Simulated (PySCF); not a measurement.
**GaHF (SMILES [F][GaH]) at UM06-2X/aug-cc-pVDZ (density fitting)**

Aim: the vertical doublet–quartet gap of GaHF at UM06-2X/aug-cc-pVDZ (density fitting), from 2 runs. Input form: a Python script.

The calculation is run with PySCF 2.14.0.

2 further runs of the same task are left out: 2 set aside as unsound or not needed.

**1. Starting point**

GaHF: 3 atoms, total charge 0, spin state doublet. SMILES: `[F][GaH]`. Geometry: relaxed at PBE0-D4/def2-TZVP.

Bond lengths: F1–Ga2 1.767 Å, Ga2–H3 1.610 Å. Angles: F1–Ga2–H3 114.1°.

**2. A single-point energy at UM06-2X/aug-cc-pVDZ (density fitting)**

The input, job.py:

```python
from pyscf import gto, dft
from pyscf import df

mol = gto.M(
    atom='''
F     -1.252000     0.451400    -0.644800
Ga     0.292400     0.469800     0.214100
H      0.948600    -0.985900     0.417400
''',
    spin=1,
    verbose=3,
    basis='aug-cc-pvdz',
    max_memory=1860,
)

mf = dft.UKS(mol, xc='m06-2x')
mf = mf.density_fit(auxbasis=df.aug_etb(mol, beta=2.0))
mf.conv_tol = 1e-10
mf.grids.level = 4
mf.kernel()
if not mf.converged:
    mf = mf.newton().run(mf.mo_coeff, mf.mo_occ)

e_tot = mf.e_tot
print('E(%s) = %.9f' % ('M06-2X', e_tot))
```

On the command line:

```console
$ OMP_NUM_THREADS=1 python job.py
```

Log:

```text
WARN: HOMO -0.151564606329107 >= LUMO -0.151564606329109

converged SCF energy = -2025.24206117106  <S^2> = 0.75550269  2S+1 = 2.0054951
E(M06-2X) = -2025.242061171
```

It took 16 s on 1 thread of Arm Neoverse V1, shared host; peak memory 0.36 GiB.

**3. The quartet at the same level**

The input, input.py:

```python
from pyscf import gto, dft
from pyscf import df

molecule = gto.M(
    atom='F -1.252000 0.451400 -0.644800; Ga 0.292400 0.469800 0.214100; H 0.948600 -0.985900 0.417400',
    max_memory=1860,
    spin=3,
    verbose=4,
    basis='aug-cc-pvdz',
)

calc0 = dft.UKS(molecule)
calc0.xc = 'm06-2x'
calc0 = calc0.density_fit(auxbasis=df.aug_etb(molecule, beta=2.0))
calc0.grids.level = 4
calc0.conv_tol = 1e-10
calc0.kernel()
if not calc0.converged:
    calc0 = calc0.newton().run(calc0.mo_coeff, calc0.mo_occ)

energy = calc0.e_tot
print('E(%s) = %.9f' % ('M06-2X', energy))
```

On the command line:

```console
$ OMP_NUM_THREADS=1 python input.py
```

Log:

```text
PySCF version 2.14.0

[INPUT] num. atoms = 3
[INPUT] num. electrons = 41
[INPUT] charge = 0
[INPUT] spin (= nelec alpha-beta = 2S) = 3
[INPUT] symmetry False subgroup None
[INPUT] Mole.unit = angstrom
[INPUT] Symbol           X                Y                Z      unit          X                Y                Z       unit  Magmom
[INPUT]  1 F     -1.252000000000   0.451400000000  -0.644800000000 AA   -2.365937107955   0.853022372629  -1.218495405120 Bohr   0.0
[INPUT]  2 Ga     0.292400000000   0.469800000000   0.214100000000 AA    0.552555918823   0.887793333321   0.404590363269 Bohr   0.0
[INPUT]  3 H      0.948600000000  -0.985900000000   0.417400000000 AA    1.792594201762  -1.863080986209   0.788771684393 Bohr   0.0

[... 56 lines left out ...]
[... the frontier-level lines of each cycle are left out ...]
[... 5 lines left out ...]
[... 5 lines left out ...]
[... 5 lines left out ...]
[... 5 lines left out ...]
[... 5 lines left out ...]
[... 5 lines left out ...]
[... 5 lines left out ...]
[... 5 lines left out ...]
[... 5 lines left out ...]
[... 5 lines left out ...]

cycle= 11 E= -2025.01811660086  delta_E= -3.19e-07  |g|= 7.62e-05  |ddm|= 0.00168


cycle= 12 E= -2025.01811663311  delta_E= -3.23e-08  |g|= 7.36e-05  |ddm|= 0.000773


cycle= 13 E= -2025.01811663767  delta_E= -4.57e-09  |g|= 1.32e-05  |ddm|= 0.000215


cycle= 14 E= -2025.01811663789  delta_E= -2.16e-10  |g|= 1.52e-06  |ddm|= 5.53e-05


cycle= 15 E= -2025.01811663789  delta_E= 9.09e-13  |g|= 5.57e-07  |ddm|= 6.16e-06


Extra cycle  E= -2025.01811663789  delta_E= -3.64e-12  |g|= 4.67e-07  |ddm|= 1.48e-06
converged SCF energy = -2025.01811663789  <S^2> = 3.7578423  2S+1 = 4.0039192
E(M06-2X) = -2025.018116638
```

Run time: 20 s. Hardware: 1 thread of Arm Neoverse V1, shared host; peak memory 0.36 GiB.

**4. Summary of results**

Level: UM06-2X/aug-cc-pVDZ (density fitting).

| quantity | value |
| --- | --- |
| doublet: total energy | -2025.24206 Eh |
| doublet: dipole moment | 2.38 D |
| doublet: HOMO energy (highest over α and β) | -7.49 eV |
| doublet: LUMO energy (lowest over α and β) | -3.23 eV |
| doublet: ⟨S²⟩ | 0.756 |
| quartet: total energy | -2025.01812 Eh |
| quartet: dipole moment | 2.46 D |
| quartet: HOMO energy (highest over α and β) | -5.16 eV |
| quartet: ⟨S²⟩ | 3.758 |
| vertical energy of the quartet above the doublet | 6.094 eV |

What this shows: At this shape the quartet lies 6.09 eV (141 kcal/mol) above the doublet. Mulliken charges (doublet) run from -0.57 on F1 to +0.54 on Ga2; in a basis this large or diffuse they mean little.
